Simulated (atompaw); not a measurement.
# Pseudopotential generation for Zn: PAW (atompaw), LDA (PW92)

Do these settings give a usable potential? It is generated, then checked for scattering, ghosts and hardness.

Program: atompaw 4.2.0.5. Reference atom: LDA (PW92), scalar-relativistic, spherical and spin-unpolarised. All values are calculated.

## 1. The atom and the settings

Typed settings, in words:

```json
{
  "element": "zinc (Zn, Z = 30)",
  "type": "PAW",
  "frozen core": "[Ne] 3s2",
  "valence charge": "18",
  "reference configuration": "3p6 3d10 4s1 4p1",
  "partial waves": "4s (bound): rc 1.95 bohr; 4s channel at -0.1 Ry: rc 1.95 bohr; 3p (bound): rc 1.10 bohr; 4p (bound): rc 1.25 bohr; 3d (bound): rc 1.25 bohr; 3d channel at -0.3 Ry: rc 1.25 bohr",
  "local potential": "bessel scheme, radius 1.75 bohr",
  "core correction": "smooth core density matched at 1.00 bohr",
  "augmentation charge": "gaussian compensation charge, radius 1.60 bohr; PAW radius 1.95 bohr; waves and projectors: custom polynom2 7 10 vanderbiltortho"
}
```

The outer shells as boxes (Hund's rule for the drawing; the calculation is spin-unpolarised):

```
[Ne] core
3s [↑↓]
3p [↑↓][↑↓][↑↓]
3d [↑↓][↑↓][↑↓][↑↓][↑↓]
4s [↑ ]
4p [↑ ][  ][  ]
```

An earlier all-electron run gives the scale for the radii.

All-electron outer shells of the reference configuration (LDA (PW92), scalar-relativistic, ld1.x):

```tsv
shell	level (eV)	outermost node (bohr)	outermost maximum (bohr)
2p	-1005.57	–	0.15
3s	-130.84	0.28	0.59
3p	-85.48	0.25	0.59
3d	-12.60	–	0.56
4s	-7.64	0.85	2.04
4p	-2.25	0.92	2.85
```

## 2. The generation run

Contents of Zn.input:

```
Zn 30
LDA-PW scalarrelativistic loggrid 1500 logderivrange -8 5 326
4 4 3 0 0 0
4 0 1
4 1 1
0 0 0
c
c
c
v
c
v
v
v
2
1.95 1.60 1.75 1.00
y
-0.1
n
n
y
-0.3
n
custom polynom2 7 10 vanderbiltortho gaussian
bessel
1.95
1.95
1.10
1.25
1.25
1.25
PWSCFOUT
UPFDX 0.0125d0 UPFXMIN -7.d0 UPFZMESH 30.d0
END
```

Command:

```sh
$ atompaw < Zn.input > Zn.log
```

Output in the file Zn (summary file):

```text
 Completed calculations for Zn (AE)

 Exchange-correlation type: LDA, Perdew-Wang correlation

 Radial integration grid is logarithmic 
 r0 =   2.7940573E-04 h =   8.3821719E-03   n =      1500 rmax =   8.0000000E+01

 Scalar relativistic calculation

 AEatom converged in  46 iterations
   nz     =  30.00
   delta  =       1.925252304857E-17

 All Electron Orbital energies:         
  n  l      occupancy      energy
  1  0      2.0000000E+00 -6.9893009E+02
  2  0      2.0000000E+00 -8.5132089E+01
  3  0      2.0000000E+00 -9.6168852E+00
  4  0      1.0000000E+00 -5.6160311E-01
  2  1      6.0000000E+00 -7.3907867E+01
  3  1      6.0000000E+00 -6.2830418E+00
  4  1      1.0000000E+00 -1.6565296E-01
  3  2      1.0000000E+01 -9.2594965E-01

 Total energy
   Total                    :    -3586.25949141545971

 ---
 Completed calculations for Zn (SC)

 Exchange-correlation type: LDA, Perdew-Wang correlation

 Radial integration grid is logarithmic 
 r0 =   2.7940573E-04 h =   8.3821719E-03   n =      1500 rmax =   8.0000000E+01

 Scalar relativistic calculation

 SCatom converged in   1 iterations
   nz     =  30.00
   delta  =       2.476617977703E-18

 Valence Electron Orbital energies:         
  n  l      occupancy      energy
   4  0      1.0000000E+00 -5.6160311E-01
   3  1      6.0000000E+00 -6.2830418E+00
   4  1      1.0000000E+00 -1.6565296E-01
   3  2      1.0000000E+01 -9.2594965E-01

 Total energy
   Total                    :    -3586.25949141494266
   Valence                  :     -446.25265450792119

 PAW parameters: 
       lmax =            2
         rc =    1.9514736296631718     
        irc =         1057
   rc_shape =    1.6092438276243568     
    rc_vloc =    1.7499725042106897     
    rc_core =    1.0062783815938710     
   Vloc: truncated form - Vps(r)=A.sin(qr)/r for r<rc
   Projector type: improved polynomial pseudization + Vanderbilt ortho.
   Gaussian compensation charge shape with gausstol =   1.0000E-04

 Number of basis functions     6
 No.   n  nodes  l      Energy         Cp coeff         Occ
  1    4    3    0   -0.5616031E+00  0.2632759E+05  0.1000000E+01
  2  999    4    0   -0.1000000E+00  0.8357432E+04  0.0000000E+00
  3    3    1    1   -0.6283042E+01  0.1098621E+02  0.6000000E+01
  4    4    2    1   -0.1656530E+00 -0.2465118E+04  0.1000000E+01
  5    3    0    2   -0.9259497E+00 -0.1203612E+03  0.1000000E+02
  6  999    1    2   -0.3000000E+00 -0.2878664E+02  0.0000000E+00

 Eigenvalues of overlap operator (in the basis of projectors):
    1        1.03706165E+00
    2        1.35353074E+00
    3        1.80575584E+00
    4        8.22050644E+03
    5        3.19795082E+04
    6        4.47426914E+10

 Orbital leakage outside PAW augmentation regions
   orb  is_core?  %out_of_sphere
   1 0    T           0.00
   2 0    T           0.00
   3 0    T           0.06
   4 0    F          69.38
   2 1    T           0.00
   3 1    F           0.21
   4 1    F          89.84
   3 2    F           4.91

 Summary of PAW energies
   Total valence energy     :   -446.25256941904399
   Smooth energy            :     91.08197291975515
   One center               :   -537.33454233879911
   Smooth kinetic           :     43.86933050061555
   Vloc energy              :     20.04835733096154
   Smooth exch-corr         :    -11.05364016217252
   One-center xc            :   -126.33482851893686
```

Run time: 7.7 s. Hardware: 1 thread of Intel Xeon Platinum 8488C, shared host.

All-electron and pseudo partial waves u(r) = r·R(r), from the program's wave files:

| r (bohr) | 3p AE | 3p PS |
| --- | --- | --- |
| 0.075 | -0.5475 | 0.0168 |
| 0.150 | -0.6183 | 0.0634 |
| 0.225 | -0.1810 | 0.1306 |
| 0.300 | 0.3642 | 0.2111 |
| 0.375 | 0.8094 | 0.3028 |
| 0.450 | 1.0970 | 0.4058 |
| 0.525 | 1.2399 | 0.5152 |
| 0.600 | 1.2739 | 0.6163 |
| 0.675 | 1.2355 | 0.6910 |
| 0.750 | 1.1540 | 0.7327 |
| 0.825 | 1.0504 | 0.7544 |
| 0.900 | 0.9385 | 0.7724 |
| 0.975 | 0.8272 | 0.7731 |
| 1.050 | 0.7218 | 0.7184 |
| 1.125 | 0.6247 | 0.6247 |
| 1.200 | 0.5373 | 0.5373 |
| 1.275 | 0.4599 | 0.4599 |
| 1.350 | 0.3921 | 0.3921 |
| 1.425 | 0.3331 | 0.3331 |
| 1.500 | 0.2823 | 0.2823 |
| 1.575 | 0.2386 | 0.2386 |
| 1.650 | 0.2013 | 0.2013 |
| 1.725 | 0.1696 | 0.1696 |
| 1.800 | 0.1426 | 0.1426 |
| 1.875 | 0.1198 | 0.1198 |
| 1.950 | 0.1005 | 0.1005 |

## 3. Logarithmic derivatives

Taken from the files of the generation run. The phase is arctan(r·u′/u) with u = r·R, unwrapped, with energies in Ry. A pole is an energy at which the radial function vanishes at the test radius. The pseudo phase is shifted by a multiple of π to meet the all-electron one at the reference energy. Levels narrower than the energy grid can be missing from the poles. The last column is the largest difference on the grid between −1 and +1 Ry.

```tsv
channel	radius (bohr)	reference (Ry)	poles AE	poles PS	window around the reference with phases within 0.05 rad (Ry)	largest difference near zero (rad)
s	1.95	-0.56	3.56	3.48	the whole range	0.000
p	1.95	-0.17	-6.24	-6.23	the whole range	0.004
d	1.95	-0.93	-0.67	-0.67	below 2.4	0.001
```

Phases (rad) along the scan:

| E (Ry) | p AE | p PS | s AE | s PS |
| --- | --- | --- | --- | --- |
| -8.00 | 1.371 | 1.372 | 1.375 | 1.371 |
| -7.52 | 1.360 | 1.361 | 1.366 | 1.363 |
| -7.04 | 1.342 | 1.343 | 1.357 | 1.355 |
| -6.56 | 1.278 | 1.279 | 1.346 | 1.345 |
| -6.08 | -1.709 | -1.709 | 1.335 | 1.333 |
| -5.60 | -1.772 | -1.771 | 1.321 | 1.320 |
| -5.12 | -1.794 | -1.793 | 1.306 | 1.304 |
| -4.64 | -1.812 | -1.811 | 1.287 | 1.286 |
| -4.16 | -1.830 | -1.829 | 1.264 | 1.263 |
| -3.68 | -1.850 | -1.849 | 1.235 | 1.234 |
| -3.20 | -1.874 | -1.873 | 1.197 | 1.197 |
| -2.72 | -1.903 | -1.902 | 1.146 | 1.146 |
| -2.24 | -1.940 | -1.939 | 1.073 | 1.073 |
| -1.76 | -1.989 | -1.988 | 0.960 | 0.960 |
| -1.28 | -2.057 | -2.057 | 0.768 | 0.768 |
| -0.80 | -2.160 | -2.159 | 0.408 | 0.408 |
| -0.32 | -2.327 | -2.327 | -0.192 | -0.192 |
| 0.16 | -2.624 | -2.624 | -0.761 | -0.761 |
| 0.64 | -3.137 | -3.134 | -1.087 | -1.087 |
| 1.12 | -3.723 | -3.717 | -1.264 | -1.265 |
| 1.60 | -4.111 | -4.104 | -1.371 | -1.372 |
| 2.08 | -4.326 | -4.319 | -1.443 | -1.444 |
| 2.56 | -4.453 | -4.446 | -1.494 | -1.496 |
| 3.04 | -4.537 | -4.529 | -1.535 | -1.538 |
| 3.52 | -4.596 | -4.588 | -1.568 | -1.573 |
| 4.00 | -4.640 | -4.632 | -1.597 | -1.607 |
| 4.48 | -4.676 | -4.667 | -1.623 | -1.642 |
| 4.96 | -4.707 | -4.697 | -1.648 | -1.691 |

## 4. Cutoff and ghost test in a Bessel basis

This step uses the generator's waves and projectors in a separate script. Basis: spherical Bessel functions vanishing at 20 bohr, q² up to the cutoff; potential fixed at the reference.

All-electron valence levels (Ry): 4s -0.5616, 3p -6.2830, 4p -0.1657, 3d -0.9259. The lowest levels of each channel (Ry) by cutoff; the last column sums, over occupied levels, occupation times the distance from the level at 400 Ry. A positive value at high cutoff is not a bound level.

| cutoff (Ry) | s #1 | p #1 | p #2 | d #1 | f #1 | Σ f·Δε (mRy) |
| --- | --- | --- | --- | --- | --- | --- |
| 8 | -0.5487 | -3.3976 | -0.1256 | 0.0390 | 0.0977 | 26945.7 |
| 15 | -0.5611 | -3.6457 | -0.1561 | -0.1292 | 0.0977 | 23732.6 |
| 25 | -0.5616 | -5.6088 | -0.1633 | -0.8044 | 0.0977 | 5193.8 |
| 40 | -0.5616 | -6.0573 | -0.1641 | -0.8564 | 0.0977 | 1981.7 |
| 55 | -0.5616 | -6.0823 | -0.1643 | -0.8760 | 0.0977 | 1636.0 |
| 90 | -0.5616 | -6.1399 | -0.1648 | -0.8861 | 0.0977 | 1188.9 |
| 120 | -0.5616 | -6.1775 | -0.1650 | -0.8909 | 0.0977 | 915.4 |
| 180 | -0.5616 | -6.2152 | -0.1653 | -0.8970 | 0.0977 | 627.5 |
| 260 | -0.5616 | -6.2611 | -0.1655 | -0.9155 | 0.0977 | 167.2 |
| 400 | -0.5616 | -6.2779 | -0.1656 | -0.9221 | 0.0977 | 0.0 |

The sum stays within 10 mRy only somewhere over 300 Ry and within 1 mRy only somewhere over 300 Ry. The sum leaves out empty levels, which can need more. Ghost test: no level below the all-electron spectrum of its channel (s, p, d, f tested).

## 5. Results

| quantity | value |
| --- | --- |
| cutoffs for 10 and 1 mRy, occupied levels | over 300 Ry and over 300 Ry |
| bound ghosts | none found |
| largest phase difference near zero energy, channels read | 0.004 rad |
| lowest eigenvalue of the overlap (Bessel basis) | 0.383 (s) |
| share of valence orbitals outside the PAW sphere | 4s 69 %, 3p 0 %, 4p 90 %, 3d 5 % |
| UPF file | written |

**Reading.** The potential is very hard: the looser tolerance needs over 300 Ry. No bound ghost shows below the valence levels. Near zero energy the phases of the channels with partial waves agree within 0.004 rad. These are tests on the free atom; a crystal test is still owed.
